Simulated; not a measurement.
# AsW2N: optical response, part 2 of 4

The task, for AsW2N: relax the cell, tighten the relaxation for response calculations and get the dielectric function.

DFT LDA, scalar-relativistic, plane waves, PAW. This is a trial structure built by rule; it need not be a known or stable form of this composition.

## (4) Relaxing cell and atoms

Contents of input.yaml:

```yaml
crystal:
  lattice:
    - [1.6334979999, 0.94310051, 5.7231733497]
    - [-1.6334979999, 0.94310051, 5.7231733497]
    - [0.0, -1.8862010199, 5.7231733498]
  atoms:
    - { symbol: As, position: [0.0, 0.0, 0.0] }
    - { symbol: W, position: [0.2219246841, 0.2219246841, 0.2219246841] }
    - { symbol: W, position: [0.7780753159, 0.7780753159, 0.7780753159] }
    - { symbol: "N", position: [0.5, 0.5, 0.5] }
basis:
  ecutwfc: 420
kpoints:
  mp_grid: { grid: [15, 15, 15] }
hamiltonian:
  xc: lda
scf:
  occupations: { method: gaussian, width: 0.1 }
output:
  forces: true
  stress: true
  eigenvalues: true
relax:
  adjacent_minimum: "off"
  f_tol: 0.005
  max_steps: 80
  cell: { stress_tol: 0.05 }
```

Output:

```text
Warning: RAYON_NUM_THREADS=1 ignored (pool sized by the plan → 1); use --threads N
basis.fft_grid_basis auto: the FFT boxes are laid along the combinations [[1, 0, -1], [0, 1, -1], [0, 0, 1]] of the cell's own vectors, 3.267, 3.267 and 6.026 Å long. The dense box has 24×24×45 points. Along the cell's own vectors, as sized, it would have 45×45×45, 3.52 times as many. Of the 12 symmetry operations that the crystal satisfies within crystal.symmetry.tolerance (time reversal apart; of a slab, those that keep its plane) the dense box along the cell's own vectors carries 12, and the one as laid loses 8 of those. basis.fft_grid_basis: typed keeps the cell's own vectors: state it where this run's energies or levels are differenced outside the engine with another run's, or held beside a run that keeps those vectors.
Engine: dft, x86_64-unknown-linux-gnu
Pseudopotentials: kind: paw
Pseudopotential: As, paw, valence charge 15, recommended cutoff 420 eV (normal), As.paw
Pseudopotential: W, paw, valence charge 14, recommended cutoff 420 eV (normal), W.paw
Pseudopotential: N, paw, valence charge 5, recommended cutoff 420 eV (normal), N.paw
Functional definition: SPW92
  exchange = slater_x
  correlation = pw_c
Crystal: 4 atoms, lattice volume = 52.901 Å³
Basis set: ecut = 420 eV, 1057 PW (Γ), FFT grids on a1−a3, a2−a3, a3
Bands: 29, of which v1, the nominal top of the filled ones, is band 24 counted from 1 (23 counted from 0)
Symmetry: 12 space group operations
Space group: R-3m (ITA 166), of the structure as read, at distance tolerance 3.8e-5 Å
k-points: 344 of 3375
Non-local potential: As, projectors of the file, l = 0: 2, l = 1: 2, l = 2: 3, l = 3: 1
Non-local potential: W, projectors of the file, l = 0: 3, l = 1: 2, l = 2: 2, l = 3: 1
Non-local potential: N, projectors of the file, l = 0: 2, l = 1: 2, l = 2: 1
PAW form: soft (Blöchl's): semilocal exchange-correlation on the pseudo side does not see the compensation charge
PAW frozen core: As, regenerated for the run's functional, and the local potential with it (the file was generated under x = pbe(κ = 0.804, μ = 0.2195149727645171), c = pbe(β = 0.06672455060314922))
PAW frozen core: W, regenerated for the run's functional, and the local potential with it (the file was generated under x = pbe(κ = 0.804, μ = 0.2195149727645171), c = pbe(β = 0.06672455060314922))
PAW frozen core: N, regenerated for the run's functional, and the local potential with it (the file was generated under x = pbe(κ = 0.804, μ = 0.2195149727645171), c = pbe(β = 0.06672455060314922))
PAW one-centre angular grid: As, 590 points (default); XC on 64 Gauss nodes
PAW one-centre angular grid: W, 590 points (default); XC on 64 Gauss nodes
PAW one-centre angular grid: N, 110 points (default); XC on 64 Gauss nodes
Initial density: superposition of atomic densities (neutral atoms: chi_scale 0, normalization atom), corrected by the library's trained network
Initial wavefunctions: pseudopotential atomic-orbital guess
Functional: x = slater, c = lda
SCF iter   1: F=—  HF=-25406.752220 eV  |F-HF|=—  |Δ(HF+E_count)|=         —  Δρ=1.52e-2  dr2=1.59e-1  ethr=1.77e-3  ⟨swp⟩=5.1  Hψ=43173  notcnv=0
preconditioner: auto → Kerker (q_TF=auto, 2.684 Å⁻¹)  [metal: Δε(μ)=0.010 eV  Ē_g=8.361 eV  σ=0.100 eV  W_gap=0.06  n_scr=22 (ndim 8)  ℏωp=23.9 eV  f_vac=0.000  D(μ)=1.23/eV (n_scr^D=2)]
SCF iter   2: F=—  HF=-25406.726674 eV  |F-HF|=—  |Δ(HF+E_count)|=   2.55e-2  Δρ=8.02e-3  dr2=4.93e-2  ethr=3.32e-4  ⟨swp⟩=1.0  Hψ=12731  notcnv=0  defer=1
SCF iter   3: F=—  HF=-25406.714450 eV  |F-HF|=—  |Δ(HF+E_count)|=   1.22e-2  Δρ=1.54e-3  dr2=2.77e-3  ethr=1.03e-4  ⟨swp⟩=2.0  Hψ=12612  notcnv=0  defer=1
SCF iter   4: F=—  HF=-25406.713678 eV  |F-HF|=—  |Δ(HF+E_count)|=   7.72e-4  Δρ=4.42e-4  dr2=2.28e-4  ethr=5.77e-6  ⟨swp⟩=2.0  Hψ=15319  notcnv=0  defer=2
SCF iter   5: F=—  HF=-25406.713593 eV  |F-HF|=—  |Δ(HF+E_count)|=   8.50e-5  Δρ=2.49e-4  dr2=3.88e-5  ethr=4.75e-7  ⟨swp⟩=2.0  Hψ=15140  notcnv=0  defer=2
SCF iter   6: F=—  HF=-25406.713583 eV  |F-HF|=—  |Δ(HF+E_count)|=   9.81e-6  Δρ=4.97e-5  dr2=2.09e-6  ethr=8.09e-8  ⟨swp⟩=2.0  Hψ=15225  notcnv=0  defer=70
SCF iter   7: F=-25406.713582 eV  HF=-25406.713582 eV  |F-HF|=2.20e-8  |Δ(HF+E_count)|=   4.01e-7  Δρ=1.02e-5  dr2=6.12e-8  ethr=2.08e-10  ⟨swp⟩=6.0  Hψ=43469  notcnv=0
the search or the solves at the SCF's close seem to have found levels that the self-consistency loop had missed (the run counts 1). By its estimate they hold under 1e-12 electrons; where the run keeps them, the occupations were computed again with them
SCF 1 converged in 7 iterations: F = -25406.713582 eV  dr2 = 6.12e-8
relax step   1: F+E_penalty+E_count = -25406.71358229 eV  Δ(F+E_penalty+E_count) = +0.000e0 eV  max|allowed force component| = 3.978e-2 eV/Å  Δτ_max = 0.0000 Å  P = +0.013 GPa  Ω = 52.901 Å³  (7 SCF iters, dr2 threshold 1.00e-7 eV, accepted)
Crystal: 4 atoms, lattice volume = 52.883 Å³
Basis set: ecut = 420 eV, 1063 PW (Γ), FFT grids on a1−a3, a2−a3, a3
Initial density: handed on by an earlier stage of this run
Initial wavefunctions: those handed on with the density
iter 1 solved again at ethr=9.79e-7 eV; its pass at ethr=3.10e-3 eV (dr2=4.70e-4 eV) is discarded
SCF iter   1: F=—  HF=-25406.713943 eV  |F-HF|=—  |Δ(HF+E_count)|=         —  Δρ=7.41e-4  dr2=4.47e-4  ethr=9.79e-7  ⟨swp⟩=2.5  Hψ=50729  notcnv=0
preconditioner: auto → Kerker (q_TF=auto, 2.685 Å⁻¹)  [metal: Δε(μ)=0.001 eV  Ē_g=8.422 eV  σ=0.100 eV  W_gap=0.01  n_scr=22 (ndim 8)  ℏωp=24.0 eV  f_vac=0.000  D(μ)=1.29/eV (n_scr^D=2)]
SCF iter   2: F=—  HF=-25406.713879 eV  |F-HF|=—  |Δ(HF+E_count)|=   6.35e-5  Δρ=4.30e-4  dr2=1.84e-4  ethr=9.32e-7  ⟨swp⟩=1.0  Hψ=9983  notcnv=0
SCF iter   3: F=—  HF=-25406.713831 eV  |F-HF|=—  |Δ(HF+E_count)|=   4.80e-5  Δρ=6.01e-5  dr2=6.19e-6  ethr=3.83e-7  ⟨swp⟩=2.0  Hψ=12771  notcnv=0
iter 4 did not close the SCF: its close was put off for the readings that it lacked (scf_convergence_deferred on its scf_iter line)
SCF iter   4: F=-25406.713829 eV  HF=-25406.713830 eV  |F-HF|=2.23e-7  |Δ(HF+E_count)|=   1.55e-6  Δρ=2.77e-5  dr2=3.84e-7  ethr=1.29e-8  ⟨swp⟩=2.0  Hψ=13268  notcnv=0
iter 5 did not close the SCF: its close was put off for the readings that it lacked (scf_convergence_deferred on its scf_iter line)
SCF iter   5: F=-25406.713829 eV  HF=-25406.713830 eV  |F-HF|=5.67e-8  |Δ(HF+E_count)|=   6.87e-8  Δρ=6.41e-6  dr2=2.87e-8  ethr=8.00e-10  ⟨swp⟩=2.0  Hψ=15501  notcnv=0
SCF iter   6: F=-25406.713830 eV  HF=-25406.713830 eV  |F-HF|=4.23e-9  |Δ(HF+E_count)|=   2.30e-8  Δρ=3.05e-6  dr2=4.98e-9  ethr=5.98e-11  ⟨swp⟩=1.6  Hψ=28140  notcnv=0
SCF 2 converged in 6 iterations: F = -25406.713830 eV  dr2 = 4.98e-9
relax step   2: F+E_penalty+E_count = -25406.71382951 eV  Δ(F+E_penalty+E_count) = -2.472e-4 eV  max|allowed force component| = 4.956e-2 eV/Å  Δτ_max = 0.0022 Å  P = -0.167 GPa  Ω = 52.883 Å³  energy of the carried Pulay correction = +3.057e-5 eV  (6 SCF iters, dr2 threshold 4.00e-7 eV, accepted)
Crystal: 4 atoms, lattice volume = 52.872 Å³
iter 1 solved again at ethr=1.30e-7 eV; its pass at ethr=3.10e-3 eV (dr2=6.24e-5 eV) is discarded
SCF iter   1: F=—  HF=-25406.713932 eV  |F-HF|=—  |Δ(HF+E_count)|=         —  Δρ=2.60e-4  dr2=6.21e-5  ethr=1.30e-7  ⟨swp⟩=2.0  Hψ=49646  notcnv=0
preconditioner: auto → Kerker (q_TF=auto, 2.685 Å⁻¹)  [metal: Δε(μ)=0.006 eV  Ē_g=8.428 eV  σ=0.100 eV  W_gap=0.03  n_scr=22 (ndim 8)  ℏωp=24.0 eV  f_vac=0.000  D(μ)=1.28/eV (n_scr^D=2)]
SCF iter   2: F=—  HF=-25406.713924 eV  |F-HF|=—  |Δ(HF+E_count)|=   7.39e-6  Δρ=1.37e-4  dr2=2.20e-5  ethr=1.29e-7  ⟨swp⟩=1.0  Hψ=9988  notcnv=0
SCF iter   3: F=—  HF=-25406.713919 eV  |F-HF|=—  |Δ(HF+E_count)|=   4.68e-6  Δρ=3.09e-5  dr2=1.85e-6  ethr=4.58e-8  ⟨swp⟩=2.0  Hψ=11572  notcnv=0
iter 4 did not close the SCF: its close was put off for the readings that it lacked (scf_convergence_deferred on its scf_iter line)
SCF iter   4: F=-25406.713919 eV  HF=-25406.713919 eV  |F-HF|=8.34e-8  |Δ(HF+E_count)|=   4.00e-7  Δρ=1.17e-5  dr2=9.35e-8  ethr=3.86e-9  ⟨swp⟩=2.0  Hψ=13439  notcnv=0
iter 5 did not close the SCF: its close was put off for the readings that it lacked (scf_convergence_deferred on its scf_iter line)
SCF iter   5: F=-25406.713919 eV  HF=-25406.713919 eV  |F-HF|=2.05e-8  |Δ(HF+E_count)|=   2.42e-8  Δρ=5.45e-6  dr2=1.54e-8  ethr=1.95e-10  ⟨swp⟩=2.0  Hψ=15493  notcnv=0
SCF iter   6: F=-25406.713919 eV  HF=-25406.713919 eV  |F-HF|=7.02e-10  |Δ(HF+E_count)|=   7.98e-9  Δρ=1.66e-6  dr2=1.46e-9  ethr=3.21e-11  ⟨swp⟩=2.0  Hψ=31647  notcnv=0
SCF 3 converged in 6 iterations: F = -25406.713919 eV  dr2 = 1.46e-9
relax step   3: F+E_penalty+E_count = -25406.71391901 eV  Δ(F+E_penalty+E_count) = -8.950e-5 eV  max|allowed force component| = 8.857e-3 eV/Å  Δτ_max = 0.0013 Å  P = +0.020 GPa  Ω = 52.872 Å³  energy of the carried Pulay correction = +4.950e-5 eV  (6 SCF iters, dr2 threshold 1.72e-7 eV, accepted)
Crystal: 4 atoms, lattice volume = 52.871 Å³
iter 1 solved again at ethr=1.37e-9 eV; its pass at ethr=3.10e-3 eV (dr2=6.58e-7 eV) is discarded
SCF iter   1: F=—  HF=-25406.713924 eV  |F-HF|=—  |Δ(HF+E_count)|=         —  Δρ=3.23e-5  dr2=5.68e-7  ethr=1.37e-9  ⟨swp⟩=3.0  Hψ=51105  notcnv=0
preconditioner: auto → Kerker (q_TF=auto, 2.685 Å⁻¹)  [metal: Δε(μ)=0.006 eV  Ē_g=8.427 eV  σ=0.100 eV  W_gap=0.03  n_scr=22 (ndim 8)  ℏωp=24.0 eV  f_vac=0.000  D(μ)=1.28/eV (n_scr^D=2)]
SCF iter   2: F=—  HF=-25406.713924 eV  |F-HF|=—  |Δ(HF+E_count)|=   8.98e-8  Δρ=1.68e-5  dr2=1.51e-7  ethr=1.18e-9  ⟨swp⟩=2.1  Hψ=12066  notcnv=0
SCF iter   3: F=—  HF=-25406.713924 eV  |F-HF|=—  |Δ(HF+E_count)|=   3.07e-8  Δρ=3.61e-6  dr2=1.18e-8  ethr=3.15e-10  ⟨swp⟩=2.4  Hψ=14902  notcnv=0
iter 4 did not close the SCF: its close was put off for the readings that it lacked (scf_convergence_deferred on its scf_iter line)
SCF iter   4: F=-25406.713924 eV  HF=-25406.713924 eV  |F-HF|=7.13e-10  |Δ(HF+E_count)|=   3.92e-9  Δρ=1.24e-6  dr2=1.03e-9  ethr=2.46e-11  ⟨swp⟩=2.0  Hψ=15296  notcnv=0
iter 5 did not close the SCF: its close was put off for the readings that it lacked (scf_convergence_deferred on its scf_iter line)
SCF iter   5: F=-25406.713924 eV  HF=-25406.713924 eV  |F-HF|=5.82e-11  |Δ(HF+E_count)|=  3.78e-10  Δρ=4.98e-7  dr2=1.10e-10  ethr=2.15e-12  ⟨swp⟩=2.0  Hψ=15143  notcnv=0
SCF iter   6: F=-25406.713924 eV  HF=-25406.713924 eV  |F-HF|=2.18e-11  |Δ(HF+E_count)|=  2.55e-11  Δρ=8.54e-8  dr2=3.81e-12  ethr=1.00e-12  ⟨swp⟩=2.0  Hψ=25141  notcnv=0
SCF 4 converged in 6 iterations: F = -25406.713924 eV  dr2 = 3.81e-12
relax step   4: F+E_penalty+E_count = -25406.71392426 eV  Δ(F+E_penalty+E_count) = -5.246e-6 eV  max|allowed force component| = 5.942e-4 eV/Å  Δτ_max = 0.0002 Å  P = +0.012 GPa  Ω = 52.871 Å³  energy of the carried Pulay correction = +5.190e-5 eV  (6 SCF iters, dr2 threshold 4.90e-9 eV, accepted)
Initial wavefunctions: pseudopotential atomic-orbital guess (no wavefunctions were taken with the density)
iter 1 solved again at ethr=2.32e-8 eV; its pass at ethr=3.10e-3 eV (dr2=1.11e-5 eV) is discarded
SCF iter   1: F=—  HF=-25406.713893 eV  |F-HF|=—  |Δ(HF+E_count)|=         —  Δρ=3.97e-5  dr2=2.27e-8  ethr=2.32e-8  ⟨swp⟩=3.4  Hψ=71851  notcnv=0
SCF iter   2: F=—  HF=-25406.713893 eV  |F-HF|=—  |Δ(HF+E_count)|=   4.32e-7  Δρ=2.02e-5  dr2=6.00e-9  ethr=4.73e-11  ⟨swp⟩=2.2  Hψ=15777  notcnv=0
iter 3 did not close the SCF: its close was put off for the readings that it lacked (scf_convergence_deferred on its scf_iter line)
SCF iter   3: F=-25406.713893 eV  HF=-25406.713893 eV  |F-HF|=0.00e0  |Δ(HF+E_count)|=   9.52e-8  Δρ=2.05e-7  dr2=7.23e-12  ethr=1.25e-11  ⟨swp⟩=1.0  Hψ=9976  notcnv=0
iter 4 did not close the SCF: its close was put off for the readings that it lacked (scf_convergence_deferred on its scf_iter line)
SCF iter   4: F=-25406.713893 eV  HF=-25406.713893 eV  |F-HF|=0.00e0  |Δ(HF+E_count)|=  3.64e-12  Δρ=1.06e-7  dr2=2.94e-12  ethr=1.00e-12  ⟨swp⟩=1.0  Hψ=9986  notcnv=0
iter 5 did not close the SCF: its close was put off for the readings that it lacked (scf_convergence_deferred on its scf_iter line)
SCF iter   5: F=-25406.713893 eV  HF=-25406.713893 eV  |F-HF|=1.82e-11  |Δ(HF+E_count)|=    0.00e0  Δρ=3.21e-8  dr2=3.39e-13  ethr=1.00e-12  ⟨swp⟩=1.0  Hψ=9976  notcnv=0
iter 6 did not close the SCF: its close was put off for the readings that it lacked (scf_convergence_deferred on its scf_iter line)
SCF iter   6: F=-25406.713893 eV  HF=-25406.713893 eV  |F-HF|=3.64e-12  |Δ(HF+E_count)|=    0.00e0  Δρ=7.65e-9  dr2=5.26e-14  ethr=1.00e-12  ⟨swp⟩=1.0  Hψ=9976  notcnv=0
SCF iter   7: F=-25406.713893 eV  HF=-25406.713893 eV  |F-HF|=0.00e0  |Δ(HF+E_count)|=  1.09e-11  Δρ=3.17e-9  dr2=4.34e-15  ethr=1.00e-12  ⟨swp⟩=2.0  Hψ=25370  notcnv=0
SCF 5 converged in 7 iterations: F = -25406.713893 eV  dr2 = 4.34e-15
relax step   5: F+E_penalty+E_count = -25406.71389334 eV  Δ(F+E_penalty+E_count) = +3.092e-5 eV  max|allowed force component| = 6.238e-4 eV/Å  Δτ_max = 0.0000 Å  P = +0.010 GPa  Ω = 52.871 Å³  stress off target by 1.97e-2 GPa  SCF on the basis re-selected at this cell (its energy is not comparable with the rows above)  (7 SCF iters)
basis re-selected at this cell: Δ(F+E_penalty+E_count) = +3.092e-5 eV, ΔP = -0.001 GPa vs the last step (what re-selecting the basis moved, of the pressure what is left beyond the Pulay correction that the steps carried, after the strain that the cell walked since its last selection, with what the two solves' SCF thresholds leave and, on support functions, any second-order correction that the steps lacked; it is no measure of the basis error at this ecutwfc). This SCF's stress stands 1.97e-2 GPa from its target on what of the cell is left free (relax.cell.stress_tol is 5.00e-2 GPa) and its largest allowed force component is 6.24e-4 eV/Å (relax.f_tol is 5.00e-3 eV/Å): within both
SCF converged after 7 iterations
Free energy (F): -25406.713893 eV
Harris-Foulkes:  -25406.713893 eV  (|F-HF|=0.00e0)
Internal energy: -25406.707509 eV  (E = F + TS)
E sigma→0 (E₀):  -25406.710701 eV
Entropy (-TS):   -0.006385 eV (-1.596 meV/atom)
Fermi energy:    20.108886 eV
--- Per-component energies (eV) ---
  E_band       = -310.805176
  E_kinetic    = 1149.236599
  E_local      = -2796.570351  (includes V_loc(G=0)·N_el)
  E_nonlocal   = -602.312656
  E_hartree    = 1317.154804
  E_xc         = -671.785206
  E_vxc        = -637.757871  (∫ρ·V_xc dr)
  E_paw        = -18493.886202  (= ΣΔE_a)
  E_vpaw       = -57.710527  (= ΣTr[D̂ρ^β])
  E_aug_tail   = 0.000022  (compensation charges beyond the density's cutoff)
  E_ewald      = -5311.266099
  E_core_change = 2.721580  (= ΣΔE_core)
  E_smearing   = -0.006385  (= −TS)
  E_closure    = 0.000000  (closes the sum)
  Σ components = -25406.713893   (vs F -25406.713893, Δ=0.00e0)
--- Forces (eV/Å), atoms counted from 1 ---
  atom   1  As    -0.00000000     0.00000000     0.00000000
  atom   2  W      0.00000000    -0.00000000    -0.00062383
  atom   3  W      0.00000000     0.00000000     0.00062383
  atom   4  N      0.00000000     0.00000000    -0.00000000
  max |Σ_I F_I| component: 4.63e-18 eV/Å
--- Stress (GPa, compression-positive) ---
        0.005466       0.000000      -0.000000
        0.000000       0.005466       0.000000
       -0.000000       0.000000       0.019718
  P = ⅓ Tr σ = 0.0102 GPa (0.102 kbar)
--- Band table (eV; the first three rows and the last of 344) ---
  k-point 0: bands = ["-54.7265", "-54.6004", "-19.4111", "-19.0559", "-19.0559", "-18.7954", "-18.7954", "-18.5789", "-16.0789", "-16.0789", "-16.0706", "-16.0688", "-16.0688", "2.0446", "6.8046", "10.2816", "11.6315", "11.6315", "16.3136", "16.8012", "16.8012", "19.6064", "19.7186", "19.7186", "20.1981", "20.5799", "20.9517", "20.9517", "21.8717"]
  k-point 1: bands = ["-54.7247", "-54.6011", "-19.4105", "-19.0769", "-19.0641", "-18.8000", "-18.7933", "-18.5767", "-16.0787", "-16.0785", "-16.0702", "-16.0688", "-16.0686", "2.0938", "6.8174", "10.3843", "11.6456", "11.6751", "16.1931", "16.6982", "16.8250", "19.0944", "19.5860", "19.6575", "20.2973", "20.7293", "20.9964", "21.3305", "21.9481"]
  k-point 2: bands = ["-54.7195", "-54.6031", "-19.4108", "-19.1329", "-19.0862", "-18.8114", "-18.7883", "-18.5732", "-16.0782", "-16.0773", "-16.0696", "-16.0682", "-16.0681", "2.2275", "6.8771", "10.6373", "11.7170", "11.7959", "15.9735", "16.3439", "16.8910", "18.2414", "19.2654", "19.6129", "20.4942", "20.8772", "20.9591", "22.2410", "22.3235"]
  k-point 343: bands = ["-54.7246", "-54.6012", "-19.4005", "-19.0750", "-19.0611", "-18.8023", "-18.7968", "-18.5886", "-16.0786", "-16.0781", "-16.0700", "-16.0689", "-16.0686", "2.2124", "6.4192", "11.3991", "11.5273", "11.7196", "14.4940", "16.7348", "16.9551", "18.1895", "18.5651", "19.6786", "20.5199", "21.4998", "21.5651", "23.3011", "23.4355"]
--- Relaxed structure (4 steps of the walk, 4 accepted, 1 SCFs on fresh bases) ---
  F+E_penalty+E_count = -25406.71389334 eV   max|allowed force component| = 6.238e-4 eV/Å   (the final SCF, on the basis selected at the relaxed cell)
  cell:  # Å, volume = 52.8706 Å³
    - [1.631169080375669, 0.9417559077667619, 5.7362144264995685]
    - [-1.631169080375669, 0.9417559077667619, 5.7362144264995685]
    - [2.7659586091422203e-34, -1.8835118151792962, 5.7362144265577255]
  atoms:
    - { symbol: As, position: [-7.893363999120395e-22, -7.893363999120235e-22, -7.893364020465156e-22] }
    - { symbol: W, position: [0.2219930781541283, 0.2219930781541283, 0.22199307815412833] }
    - { symbol: W, position: [0.7780069218458715, 0.7780069218458715, 0.7780069218458716] }
    - { symbol: N, position: [0.4999999999999999, 0.4999999999999999, 0.4999999999999999] }
```

Run time: 53 s. Hardware: 1 thread of an x86-64 CPU, shared host; peak memory 0.73 GiB.

Relaxation path:

| step | E - E(step 1) (eV/cell) | largest force component (eV/Å) | pressure (GPa) | volume (Å³) |
| --- | --- | --- | --- | --- |
| 1 | 0.0000 | 0.0398 | 0.01 | 52.90 |
| 2 | -0.0002 | 0.0496 | -0.17 | 52.88 |
| 3 | -0.0003 | 0.0089 | 0.02 | 52.87 |
| 4 | -0.0003 | 0.0006 | 0.01 | 52.87 |
| 5 | -0.0003 | 0.0006 | 0.01 | 52.87 |

Step 1 is the start. Step 5 repeats the geometry before it on a plane-wave basis chosen anew for that cell, so its energy need not be comparable with the rows above.

Lengths and angles in the start's conventional setting:

|  | before | after | change |
| --- | --- | --- | --- |
| a (Å) | 3.267 | 3.262 | -0.1 % |
| b (Å) | 3.267 | 3.262 | -0.1 % |
| c (Å) | 17.170 | 17.209 | +0.2 % |
| volume (Å³/atom) | 13.23 | 13.22 | -0.1 % |
| shortest distance (Å) | 2.111 | 2.110 | 0.0 % |
| space group (0.01 Å) | R-3m | R-3m | same |

The run keeps the 12 symmetry operations of the start, so it could not have lowered the symmetry.

The cell was built by a swap of N by As on half of its sites in WN; it need not be the stable form of this composition.

[end of part 2 of 4]
